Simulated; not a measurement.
**LiNb: one candidate of a structure search**

The task: take a trial cell of LiNb to zero force and stress.

Computed with an electronic-structure code (DFT PBE, scalar-relativistic, plane waves, PAW, unless a step's input says otherwise).

3 further runs of the same task are left out: 2 that didn't finish, 1 set aside as unsound or not needed.

## 1. The system as given

Symmetry: P4/nmm, No. 129, tetragonal system. Conventional cell: a = 5.474 Å, b = 5.474 Å, c = 18.000 Å, α = 90.00°, β = 90.00°, γ = 90.00°. Li (site symmetry 4mm) has 4 Nb at 3.18 Å as nearest neighbours. Around Nb (site symmetry -4m2) lie 4 Li at 3.18 Å.

Structure file:

```
CELL_PARAMETERS angstrom
5.47417 0.00000 0.00000
0.00000 5.47417 0.00000
0.00000 0.00000 18.00000
ATOMIC_POSITIONS crystal
Li 0.00000 0.50000 0.59034
Li 0.50000 0.00000 0.40966
Nb 0.00000 0.00000 0.50000
Nb 0.50000 0.50000 0.50000
```

The cell is invented: species swapped into a sheet modelled on a layer of PbO, with Nb on the O sites and Li on the Pb sites. Its size is a rough estimate.

Only a and b are periodic; c spans vacuum, so the box's volume, pressure and space group aren't properties of the sheet.

## 2. The guess as it stands, on a coarse mesh

The input, input.yaml:

```yaml
crystal:
  lattice:
    - [5.47417358, 0.0, 0.0]
    - [0.0, 5.47417358, 0.0]
    - [0.0, 0.0, 18.0]
  atoms:
    - { symbol: Li, position: [0.0, 0.5, 0.59034493] }
    - { symbol: Li, position: [0.5, 0.0, 0.40965507] }
    - { symbol: Nb, position: [0.0, 0.0, 0.5] }
    - { symbol: Nb, position: [0.5, 0.5, 0.5] }
  periodic: [true, true, false]
basis:
  ecutwfc: 420
kpoints:
  mp_grid: { grid: [4, 4, 1] }
hamiltonian:
  xc: pbe
scf:
  occupations: { method: gaussian, width: 0.1 }
  lower_state_search: "off"
output:
  forces: true
  stress: true
  eigenvalues: true
```

Started as:

```
> dft run input.yaml --threads 1 --pin off --max-ram 2048MiB --backend cpu --events-out ev --progress --plain --runs-dir out
```

Log, cut to the lines that bear on the results:

```text
[...]
SCF converged after 8 iterations
Free energy (F): -9502.563822 eV
[...]
E sigma→0 (E₀):  -9502.514458 eV
Entropy (-TS):   -0.098727 eV (-24.682 meV/atom)
Fermi energy:    -3.287628 eV
[...]
--- Forces (eV/Å), atoms counted from 1 ---
  atom   1  Li    -0.00000000     0.00000000    -0.17995388
  atom   2  Li    -0.00000000     0.00000000     0.17995388
  atom   3  Nb     0.00000000     0.00000000     0.00000000
  atom   4  Nb     0.00000000     0.00000000     0.00000000
[...]
--- 2D stress c σ (N/m, compression-positive) ---
       -6.007796       0.000000       0.000000
        0.000000      -6.007796       0.000000
        0.000000       0.000000       0.000000
  P = ½ c Tr σ = -6.0078 N/m
--- Band table (eV; the first three rows and the last of 6) ---
  k-point 0: bands = ["-58.7946", "-58.7911", "-49.9955", "-49.9955", "-34.8746", "-34.8682", "-34.7857", "-34.7857", "-34.7511", "-34.7511", "-6.2229", "-4.2745", "-3.8978", "-3.6085", "-3.6085", "-3.5867", "-3.1066", "-2.8909", "-2.6989", "-2.6989", "-2.0705", "-1.5649", "-1.3545", "-1.3545"]
[...]
```

Run time: 15 s. Hardware: 1 thread of Arm Neoverse V1, shared host; peak memory 0.78 GiB.

From the probe: largest force 0.18 eV/Å, gap on this mesh none (metal). A guess like this is first relaxed loosely on the coarse mesh.

## 3. A loose first relaxation

input.yaml: that of step 2 with these lines changed.

```diff
@@ -24 +24,6 @@
   eigenvalues: true
+relax:
+  adjacent_minimum: "off"
+  f_tol: 0.04
+  max_steps: 70
+  cell: { stress_2d_tol: 0.16 }
```

Started as:

```
> dft run input.yaml --threads 1 --pin off --max-ram 2048MiB --backend cpu --events-out ev --progress --plain --runs-dir out
```

Log:

```text
Warning: crystal.periodic: the lattice vector that does not repeat stood 0.000° off the slab's normal, 18.000 Å along it as the deck builds it. The run solves the slab on a vector along the normal, 30.305 Å long, with every atom where it was (on the deck's vector they left 14.75 Å outside them, and the widest stretch free of ions among them is 1.63 Å). A fractional position that the run reports is one of the run's cell, which starts as this one, and not of the deck's: it goes into a deck with that cell's vectors. The slab on that cell runs as it stands in a deck that lists each atom with its symbol and moment, types crystal.periodic and leaves out crystal.checkpoint, crystal.saddle_side, crystal.structure_sha256, crystal.space_group, crystal.setting, crystal.reduce_to_primitive, crystal.supercell, crystal.defects and each atom's wyckoff. Where those keys changed the vectors of the plane, lay the indices of each lattice_plane and lattice_line anew on these rows. Along the normal they count this vector already. An outside_sphere can name other atoms there (type this run's as sites). In the order of the run's atom list the slab is: crystal.lattice: [[5.47417358, 0.0, 0.0], [0.0, 5.47417358, 0.0], [0.0, 0.0, 30.30483496]]; position: [0.0, 0.5, 0.3506440062790561]; position: [0.5, 0.0, 0.24332062094160303]; position: [0.0, 0.0, 0.29698231361032956]; position: [0.5, 0.5, 0.29698231361032956];
Warning: RAYON_NUM_THREADS=1 ignored (pool sized by the plan → 1); use --threads N
crystal.periodic: the lattice vector that does not repeat stood 0.000° off the slab's normal, 18.000 Å along it as the deck builds it. The run solves the slab on a vector along the normal, 30.305 Å long, with every atom where it was (on the deck's vector they left 14.75 Å outside them, and the widest stretch free of ions among them is 1.63 Å). A fractional position that the run reports is one of the run's cell, which starts as this one, and not of the deck's: it goes into a deck with that cell's vectors. The slab on that cell runs as it stands in a deck that lists each atom with its symbol and moment, types crystal.periodic and leaves out crystal.checkpoint, crystal.saddle_side, crystal.structure_sha256, crystal.space_group, crystal.setting, crystal.reduce_to_primitive, crystal.supercell, crystal.defects and each atom's wyckoff. Where those keys changed the vectors of the plane, lay the indices of each lattice_plane and lattice_line anew on these rows. Along the normal they count this vector already. An outside_sphere can name other atoms there (type this run's as sites). In the order of the run's atom list the slab is: crystal.lattice: [[5.47417358, 0.0, 0.0], [0.0, 5.47417358, 0.0], [0.0, 0.0, 30.30483496]]; position: [0.0, 0.5, 0.3506440062790561]; position: [0.5, 0.0, 0.24332062094160303]; position: [0.0, 0.0, 0.29698231361032956]; position: [0.5, 0.5, 0.29698231361032956];
Engine: dft, aarch64-unknown-linux-gnu
Pseudopotentials: kind: paw
Pseudopotential: Li, paw, valence charge 3, recommended cutoff 420 eV (normal), Li.paw
Pseudopotential: Nb, paw, valence charge 13, recommended cutoff 420 eV (normal), Nb.paw
Functional definition: PBE
  parameter kappa = 0.804
  parameter beta = 0.06672455060314922
  exchange = pbe_x(kappa = kappa, mu = beta*pi^2/3)
  correlation = pbe_c(beta = beta)
Crystal: 4 atoms, lattice volume = 908.132 Å³
Basis set: ecut = 420 eV, 17745 PW (Γ), exchange–correlation on 80×80×432 points (8 copies of the dense FFT grid, shifted against one another)
Bands: 20, of which v1, the nominal top of the filled ones, is band 16 counted from 1 (15 counted from 0)
Symmetry: 16 space group operations
Space group: P4/nmm (ITA 129), of the structure as read, at distance tolerance 9.7e-5 Å
k-points: 6 of 16
Non-local potential: Li, projectors of the file, l = 0: 3, l = 1: 2, l = 2: 1
Non-local potential: Nb, projectors of the file, l = 0: 3, l = 1: 2, l = 2: 2, l = 3: 1
PAW form: soft (Blöchl's): semilocal exchange-correlation on the pseudo side does not see the compensation charge
PAW one-centre angular grid: Li, 110 points (default); XC on 64 Gauss nodes
PAW one-centre angular grid: Nb, 590 points (default); XC on 64 Gauss nodes
Initial density: superposition of atomic densities (neutral atoms: chi_scale 0, normalization atom), corrected by the library's trained network
Initial wavefunctions: pseudopotential atomic-orbital guess
Functional: x = pbe(κ = 0.804, μ = 0.2195149727645171), c = pbe(β = 0.06672455060314922)
SCF iter   1: F=—  HF=-9502.585823 eV  |F-HF|=—  |Δ(HF+E_count)|=         —  Δρ=4.37e-3  dr2=2.60e-1  ethr=1.77e-3  ⟨swp⟩=10.2  Hψ=1575  notcnv=0
automatic band count: the SCF goes on with 24 bands, as 20 were too few: the levels above may hold too much charge
preconditioner: auto → LDOS  [metal: Δε(μ)=0.085 eV  Ē_g=1.557 eV  σ=0.100 eV  W_gap=0.42  n_scr=58 (ndim 8)  ℏωp=4.3 eV  f_vac=0.778  D(μ)=20.07/eV (n_scr^D=122)  β→1.0]
SCF iter   2: F=—  HF=-9502.576736 eV  |F-HF|=—  |Δ(HF+E_count)|=   9.09e-3  Δρ=3.26e-3  dr2=1.40e-1  ethr=8.14e-4  ⟨swp⟩=3.0  Hψ=267  notcnv=0  defer=3
SCF iter   3: F=—  HF=-9502.562140 eV  |F-HF|=—  |Δ(HF+E_count)|=   1.46e-2  Δρ=1.41e-3  dr2=2.09e-2  ethr=4.37e-4  ⟨swp⟩=2.0  Hψ=167  notcnv=0  defer=3
SCF iter   4: F=—  HF=-9502.563907 eV  |F-HF|=—  |Δ(HF+E_count)|=   1.77e-3  Δρ=6.77e-4  dr2=7.25e-3  ethr=6.52e-5  ⟨swp⟩=1.5  Hψ=152  notcnv=0  defer=3
SCF iter   5: F=—  HF=-9502.563748 eV  |F-HF|=—  |Δ(HF+E_count)|=   1.59e-4  Δρ=1.83e-4  dr2=5.61e-4  ethr=2.26e-5  ⟨swp⟩=2.0  Hψ=172  notcnv=0  defer=3
SCF iter   6: F=—  HF=-9502.563816 eV  |F-HF|=—  |Δ(HF+E_count)|=   6.72e-5  Δρ=4.80e-5  dr2=6.01e-5  ethr=1.75e-6  ⟨swp⟩=2.5  Hψ=206  notcnv=0  defer=3
SCF iter   7: F=—  HF=-9502.563820 eV  |F-HF|=—  |Δ(HF+E_count)|=   4.09e-6  Δρ=8.67e-6  dr2=9.98e-7  ethr=1.88e-7  ⟨swp⟩=2.2  Hψ=208  notcnv=0  defer=3
iter 8 did not close the SCF: its close was put off until two iterations running show no level that it waits for move by more than its bar (scf_convergence_deferred on its scf_iter line)
SCF iter   8: F=-9502.563822 eV  HF=-9502.563821 eV  |F-HF|=1.05e-7  |Δ(HF+E_count)|=   1.74e-6  Δρ=2.56e-6  dr2=8.65e-8  ethr=3.13e-10  ⟨swp⟩=12.2  Hψ=909  notcnv=0
iter 9 did not close the SCF: its close was put off until two iterations running show no level that it waits for move by more than its bar (scf_convergence_deferred on its scf_iter line)
SCF iter   9: F=-9502.563822 eV  HF=-9502.563822 eV  |F-HF|=1.32e-8  |Δ(HF+E_count)|=   1.41e-7  Δρ=7.39e-7  dr2=6.48e-9  ethr=2.70e-10  ⟨swp⟩=8.8  Hψ=536  notcnv=0
iter 10 did not close the SCF: its close was put off until two iterations running show no level that it waits for move by more than its bar (scf_convergence_deferred on its scf_iter line)
SCF iter  10: F=-9502.563822 eV  HF=-9502.563822 eV  |F-HF|=1.73e-9  |Δ(HF+E_count)|=   1.49e-8  Δρ=1.50e-7  dr2=3.82e-10  ethr=2.03e-11  ⟨swp⟩=2.7  Hψ=454  notcnv=0
SCF iter  11: F=-9502.563822 eV  HF=-9502.563822 eV  |F-HF|=5.55e-10  |Δ(HF+E_count)|=   1.26e-9  Δρ=4.82e-8  dr2=3.94e-11  ethr=1.19e-12  ⟨swp⟩=1.8  Hψ=366  notcnv=0
SCF 1 converged in 11 iterations: F = -9502.563822 eV  dr2 = 3.94e-11
relax step   1: F+E_penalty+E_count = -9502.56382162 eV  Δ(F+E_penalty+E_count) = +0.000e0 eV  max|allowed force component| = 1.798e-1 eV/Å  Δτ_max = 0.0000 Å  P = -6.008 N/m  Ω = 908.132 Å³  fix = [c, alpha, beta]  reactions: c +0.000 N/m  (11 SCF iters, dr2 threshold 1.00e-7 eV, accepted)
Crystal: 4 atoms, lattice volume = 821.119 Å³
Basis set: ecut = 420 eV, 16165 PW (Γ), exchange–correlation on 80×80×432 points (8 copies of the dense FFT grid, shifted against one another)
Bands: 24, of which v1, the nominal top of the filled ones, is band 16 counted from 1 (15 counted from 0)
Initial density: handed on by an earlier stage of this run
Initial wavefunctions: those handed on with the density
iter 1 solved again at ethr=5.69e-4 eV; its pass at ethr=3.10e-3 eV (dr2=1.82e-1 eV) is discarded
SCF iter   1: F=—  HF=-9503.736796 eV  |F-HF|=—  |Δ(HF+E_count)|=         —  Δρ=3.43e-3  dr2=1.81e-1  ethr=5.69e-4  ⟨swp⟩=2.0  Hψ=1000  notcnv=0
preconditioner: auto → LDOS  [metal: Δε(μ)=0.085 eV  Ē_g=1.795 eV  σ=0.100 eV  W_gap=0.42  n_scr=50 (ndim 8)  ℏωp=4.5 eV  f_vac=0.772  D(μ)=14.97/eV (n_scr^D=88)  β→1.0]
SCF iter   2: F=—  HF=-9503.696814 eV  |F-HF|=—  |Δ(HF+E_count)|=   4.00e-2  Δρ=2.85e-3  dr2=7.39e-2  ethr=5.66e-4  ⟨swp⟩=2.3  Hψ=230  notcnv=0
SCF iter   3: F=—  HF=-9503.700311 eV  |F-HF|=—  |Δ(HF+E_count)|=   3.50e-3  Δρ=1.23e-3  dr2=1.83e-2  ethr=2.31e-4  ⟨swp⟩=2.3  Hψ=242  notcnv=0
SCF iter   4: F=—  HF=-9503.701176 eV  |F-HF|=—  |Δ(HF+E_count)|=   8.65e-4  Δρ=5.54e-4  dr2=4.99e-3  ethr=5.71e-5  ⟨swp⟩=2.0  Hψ=164  notcnv=0
SCF iter   5: F=—  HF=-9503.701101 eV  |F-HF|=—  |Δ(HF+E_count)|=   7.51e-5  Δρ=9.61e-5  dr2=1.90e-4  ethr=1.56e-5  ⟨swp⟩=2.3  Hψ=206  notcnv=0
SCF iter   6: F=—  HF=-9503.701178 eV  |F-HF|=—  |Δ(HF+E_count)|=   7.71e-5  Δρ=4.17e-5  dr2=4.32e-5  ethr=5.95e-7  ⟨swp⟩=2.3  Hψ=224  notcnv=0
SCF iter   7: F=—  HF=-9503.701191 eV  |F-HF|=—  |Δ(HF+E_count)|=   1.27e-5  Δρ=1.18e-5  dr2=3.55e-6  ethr=1.35e-7  ⟨swp⟩=2.0  Hψ=181  notcnv=0
SCF iter   8: F=-9503.701192 eV  HF=-9503.701192 eV  |F-HF|=1.12e-7  |Δ(HF+E_count)|=   1.23e-6  Δρ=3.54e-6  dr2=1.49e-7  ethr=1.25e-9  ⟨swp⟩=7.7  Hψ=769  notcnv=0
SCF 2 converged in 8 iterations: F = -9503.701192 eV  dr2 = 1.49e-7
relax step   2: F+E_penalty+E_count = -9503.70119224 eV  Δ(F+E_penalty+E_count) = -1.137e0 eV  max|allowed force component| = 7.638e-2 eV/Å  Δτ_max = 0.0224 Å  P = -6.625 N/m  Ω = 821.119 Å³  energy of the carried Pulay correction = +5.393e-4 eV  fix = [c, alpha, beta]  reactions: c +0.000 N/m  (8 SCF iters, dr2 threshold 4.00e-7 eV, accepted)
Crystal: 4 atoms, lattice volume = 738.203 Å³
Basis set: ecut = 420 eV, 14425 PW (Γ), exchange–correlation on 80×80×432 points (8 copies of the dense FFT grid, shifted against one another)
iter 1 solved again at ethr=7.52e-4 eV; its pass at ethr=3.10e-3 eV (dr2=2.41e-1 eV) is discarded
SCF iter   1: F=—  HF=-9504.978798 eV  |F-HF|=—  |Δ(HF+E_count)|=         —  Δρ=3.69e-3  dr2=2.39e-1  ethr=7.52e-4  ⟨swp⟩=1.8  Hψ=1030  notcnv=0
preconditioner: auto → LDOS  [metal: Δε(μ)=0.017 eV  Ē_g=2.016 eV  σ=0.100 eV  W_gap=0.10  n_scr=50 (ndim 8)  ℏωp=4.7 eV  f_vac=0.762  D(μ)=12.50/eV (n_scr^D=60)  β→1.0]
SCF iter   2: F=—  HF=-9504.930443 eV  |F-HF|=—  |Δ(HF+E_count)|=   4.84e-2  Δρ=1.70e-3  dr2=1.98e-2  ethr=7.46e-4  ⟨swp⟩=2.2  Hψ=222  notcnv=0
SCF iter   3: F=—  HF=-9504.943998 eV  |F-HF|=—  |Δ(HF+E_count)|=   1.36e-2  Δρ=1.53e-3  dr2=1.93e-2  ethr=6.20e-5  ⟨swp⟩=3.3  Hψ=307  notcnv=0
SCF iter   4: F=—  HF=-9504.940097 eV  |F-HF|=—  |Δ(HF+E_count)|=   3.90e-3  Δρ=3.85e-4  dr2=1.53e-3  ethr=6.04e-5  ⟨swp⟩=2.3  Hψ=217  notcnv=0
SCF iter   5: F=—  HF=-9504.940988 eV  |F-HF|=—  |Δ(HF+E_count)|=   8.91e-4  Δρ=5.87e-5  dr2=6.44e-5  ethr=4.77e-6  ⟨swp⟩=3.0  Hψ=212  notcnv=0
SCF iter   6: F=—  HF=-9504.941026 eV  |F-HF|=—  |Δ(HF+E_count)|=   3.86e-5  Δρ=1.69e-5  dr2=5.23e-6  ethr=2.01e-7  ⟨swp⟩=2.8  Hψ=240  notcnv=0
SCF iter   7: F=-9504.941033 eV  HF=-9504.941032 eV  |F-HF|=5.40e-7  |Δ(HF+E_count)|=   6.09e-6  Δρ=5.73e-6  dr2=2.98e-7  ethr=1.25e-9  ⟨swp⟩=8.5  Hψ=837  notcnv=0
SCF 3 converged in 7 iterations: F = -9504.941033 eV  dr2 = 2.98e-7
relax step   3: F+E_penalty+E_count = -9504.94103288 eV  Δ(F+E_penalty+E_count) = -1.240e0 eV  max|allowed force component| = 2.799e-1 eV/Å  Δτ_max = 0.0924 Å  P = -7.519 N/m  Ω = 738.203 Å³  energy of the carried Pulay correction = +1.107e-3 eV  fix = [c, alpha, beta]  reactions: c +0.000 N/m  (7 SCF iters, dr2 threshold 4.00e-7 eV, accepted)
[... 12 lines left out ...]
relax step   4: F+E_penalty+E_count = -9506.28512741 eV  Δ(F+E_penalty+E_count) = -1.344e0 eV  max|allowed force component| = 4.953e-1 eV/Å  Δτ_max = 0.0985 Å  P = -8.294 N/m  Ω = 660.587 Å³  energy of the carried Pulay correction = +1.692e-3 eV  fix = [c, alpha, beta]  reactions: c +0.000 N/m  (7 SCF iters, dr2 threshold 4.00e-7 eV, accepted)
[... 16 lines left out ...]
relax step   5: F+E_penalty+E_count = -9507.69325685 eV  Δ(F+E_penalty+E_count) = -1.408e0 eV  max|allowed force component| = 4.190e-1 eV/Å  Δτ_max = 0.1952 Å  P = -9.544 N/m  Ω = 593.787 Å³  energy of the carried Pulay correction = +2.245e-3 eV  fix = [c, alpha, beta]  reactions: c +0.000 N/m  (9 SCF iters, dr2 threshold 4.00e-7 eV, accepted)
[... 12 lines left out ...]
relax step   6: F+E_penalty+E_count = -9509.17550449 eV  Δ(F+E_penalty+E_count) = -1.482e0 eV  max|allowed force component| = 2.778e-1 eV/Å  Δτ_max = 0.1572 Å  P = -9.177 N/m  Ω = 524.352 Å³  energy of the carried Pulay correction = +2.873e-3 eV  fix = [c, alpha, beta]  reactions: c +0.000 N/m  (7 SCF iters, dr2 threshold 4.00e-7 eV, accepted)
Crystal: 4 atoms, lattice volume = 459.287 Å³
Basis set: ecut = 420 eV, 9061 PW (Γ), exchange–correlation on 80×80×432 points (8 copies of the dense FFT grid, shifted against one another)
iter 1 solved again at ethr=7.82e-4 eV; its pass at ethr=3.10e-3 eV (dr2=2.50e-1 eV) is discarded
SCF iter   1: F=—  HF=-9510.316103 eV  |F-HF|=—  |Δ(HF+E_count)|=         —  Δρ=2.83e-3  dr2=2.56e-1  ethr=7.82e-4  ⟨swp⟩=1.8  Hψ=1094  notcnv=0
preconditioner: auto → LDOS  [insulator: Δε(μ)=0.189 eV  Ē_g=3.491 eV  σ=0.100 eV  W_gap=0.71  n_scr=44 (ndim 8)  ℏωp=6.0 eV  f_vac=0.728  D(μ)=2.87/eV (n_scr^D=10)  ε∞_Penn≈4.0  β→1.0]
SCF iter   2: F=—  HF=-9510.278676 eV  |F-HF|=—  |Δ(HF+E_count)|=   3.74e-2  Δρ=2.10e-3  dr2=4.68e-2  ethr=7.82e-4  ⟨swp⟩=3.5  Hψ=285  notcnv=0  defer=1
SCF iter   3: F=—  HF=-9510.274532 eV  |F-HF|=—  |Δ(HF+E_count)|=   4.14e-3  Δρ=3.41e-4  dr2=2.03e-3  ethr=1.46e-4  ⟨swp⟩=3.0  Hψ=270  notcnv=0  defer=2
SCF iter   4: F=—  HF=-9510.274552 eV  |F-HF|=—  |Δ(HF+E_count)|=   2.01e-5  Δρ=7.36e-5  dr2=2.90e-5  ethr=6.35e-6  ⟨swp⟩=2.8  Hψ=202  notcnv=0  defer=2
SCF iter   5: F=—  HF=-9510.274585 eV  |F-HF|=—  |Δ(HF+E_count)|=   3.31e-5  Δρ=1.99e-5  dr2=2.04e-6  ethr=9.07e-8  ⟨swp⟩=2.8  Hψ=261  notcnv=0  defer=2
iter 6 did not close the SCF: its close was put off until two iterations running show no level that it waits for move by more than its bar (scf_convergence_deferred on its scf_iter line)
SCF iter   6: F=-9510.274588 eV  HF=-9510.274588 eV  |F-HF|=4.83e-8  |Δ(HF+E_count)|=   2.67e-6  Δρ=6.76e-6  dr2=2.93e-7  ethr=1.25e-9  ⟨swp⟩=13.0  Hψ=876  notcnv=0
iter 7 did not close the SCF: its close was put off until two iterations running show no level that it waits for move by more than its bar (scf_convergence_deferred on its scf_iter line)
SCF iter   7: F=-9510.274588 eV  HF=-9510.274588 eV  |F-HF|=3.35e-8  |Δ(HF+E_count)|=   6.90e-8  Δρ=1.47e-6  dr2=1.28e-8  ethr=9.15e-10  ⟨swp⟩=4.3  Hψ=545  notcnv=0
SCF iter   8: F=-9510.274588 eV  HF=-9510.274588 eV  |F-HF|=1.48e-9  |Δ(HF+E_count)|=   3.46e-8  Δρ=3.77e-7  dr2=1.63e-9  ethr=4.00e-11  ⟨swp⟩=3.5  Hψ=488  notcnv=0
SCF 7 converged in 8 iterations: F = -9510.274588 eV  dr2 = 1.63e-9
relax step   7: F+E_penalty+E_count = -9510.27458804 eV  Δ(F+E_penalty+E_count) = -1.099e0 eV  max|allowed force component| = 2.191e-1 eV/Å  Δτ_max = 0.0970 Å  P = -5.887 N/m  Ω = 459.287 Å³  energy of the carried Pulay correction = +3.517e-3 eV  fix = [c, alpha, beta]  reactions: c +0.000 N/m  (8 SCF iters, dr2 threshold 4.00e-7 eV, accepted)
Step failed. What follows is not a result of the run: it is the report of the last solve that finished, which converged after 8 SCF iterations.
Free energy (F): -9510.274588 eV
Harris-Foulkes:  -9510.274588 eV  (|F-HF|=1.48e-9)
Internal energy: -9510.252254 eV  (E = F + TS)
E sigma→0 (E₀):  -9510.263421 eV
Entropy (-TS):   -0.022334 eV (-5.584 meV/atom)
Fermi energy:    -2.440150 eV
--- Per-component energies (eV) ---
  E_band       = -867.623900
  E_kinetic    = 824.368369
  E_local      = -41207.486507  (includes V_loc(G=0)·N_el)
  E_nonlocal   = 176.997101
  E_hartree    = 20012.303247
  E_xc         = -365.972126
  E_vxc        = -444.807225  (∫ρ·V_xc dr)
  E_paw        = -6189.551788  (= ΣΔE_a)
  E_vpaw       = -241.306990  (= ΣTr[D̂ρ^β])
  E_aug_tail   = -0.000077  (compensation charges beyond the density's cutoff)
  E_ewald      = 17239.089528
  E_smearing   = -0.022334  (= −TS)
  E_closure    = 0.000000  (closes the sum)
  Σ components = -9510.274588   (vs F -9510.274588, Δ=0.00e0)
--- Forces (eV/Å), atoms counted from 1 ---
  atom   1  Li     0.00000000     0.00000000     0.21910404
  atom   2  Li    -0.00000000     0.00000000    -0.21910404
  atom   3  Nb     0.00000000     0.00000000     0.00000000
  atom   4  Nb    -0.00000000     0.00000000    -0.00000000
  max |Σ_I F_I| component: 1.04e-17 eV/Å
--- 2D stress c σ (N/m, compression-positive) ---
       -5.891553      -0.000000       0.000000
       -0.000000      -5.891553       0.000000
        0.000000       0.000000       0.000000
  P = ½ c Tr σ = -5.8916 N/m
--- Band table (eV; the first three rows and the last of 6) ---
  k-point 0: bands = ["-57.1368", "-56.8222", "-49.1298", "-49.1297", "-33.6059", "-33.6059", "-33.1940", "-32.8987", "-32.5269", "-32.5269", "-6.7874", "-5.7445", "-4.7335", "-4.0459", "-3.6395", "-2.9964", "-2.9964", "-1.5498", "-1.0251", "-0.3065", "0.1840", "0.3036", "0.6902", "0.6902"]
  k-point 1: bands = ["-57.0908", "-56.8683", "-49.1297", "-49.1296", "-33.4739", "-33.4582", "-33.1499", "-32.9410", "-32.7137", "-32.6962", "-5.9174", "-4.9983", "-3.9732", "-3.5652", "-3.4765", "-3.1792", "-2.5822", "-1.2324", "-1.0256", "-0.9943", "-0.0435", "0.5528", "0.7853", "1.1195"]
  k-point 2: bands = ["-56.9796", "-56.9796", "-49.1295", "-49.1295", "-33.1210", "-33.1210", "-33.0879", "-33.0879", "-33.0445", "-33.0445", "-4.2368", "-4.2368", "-3.4010", "-3.4010", "-2.4122", "-2.4122", "-1.8726", "-1.8726", "-1.4356", "-1.4356", "-0.4045", "-0.4045", "-0.1836", "-0.1836"]
  k-point 5: bands = ["-56.9768", "-56.9768", "-49.1292", "-49.1292", "-33.7845", "-33.7845", "-33.0403", "-33.0403", "-32.4111", "-32.4111", "-4.4143", "-4.4143", "-4.1735", "-4.1735", "-2.3133", "-2.3133", "-0.9200", "-0.9200", "-0.4849", "-0.4849", "-0.0949", "-0.0949", "1.2719", "1.2719"]
  the weakly bound empty levels are not read free of the cell's end (walk_step)
End of that report.
Error: this geometry's ions and any external_charges that add to its thickness leave 10.39 Å inside the cut of a slab, less than keeps its energies, forces and levels apart from the length of the vector that does not repeat. The run stands on 30.3 Å: of a walk, start a new run from the last geometry that it wrote, on the cell written with it and without its state (checkpoint.read): that run sets the vector longer where half of it is under 11.4 Å longer than that thickness; else type it 33.4 Å high, and each fraction along it times the written length over the new; of a band, list its images (neb.initial_path)
```

Run time: 90 s. Hardware: 1 thread of Arm Neoverse V1, shared host; peak memory 0.79 GiB.

The program stopped on an error.

[end of part 1 of 3]
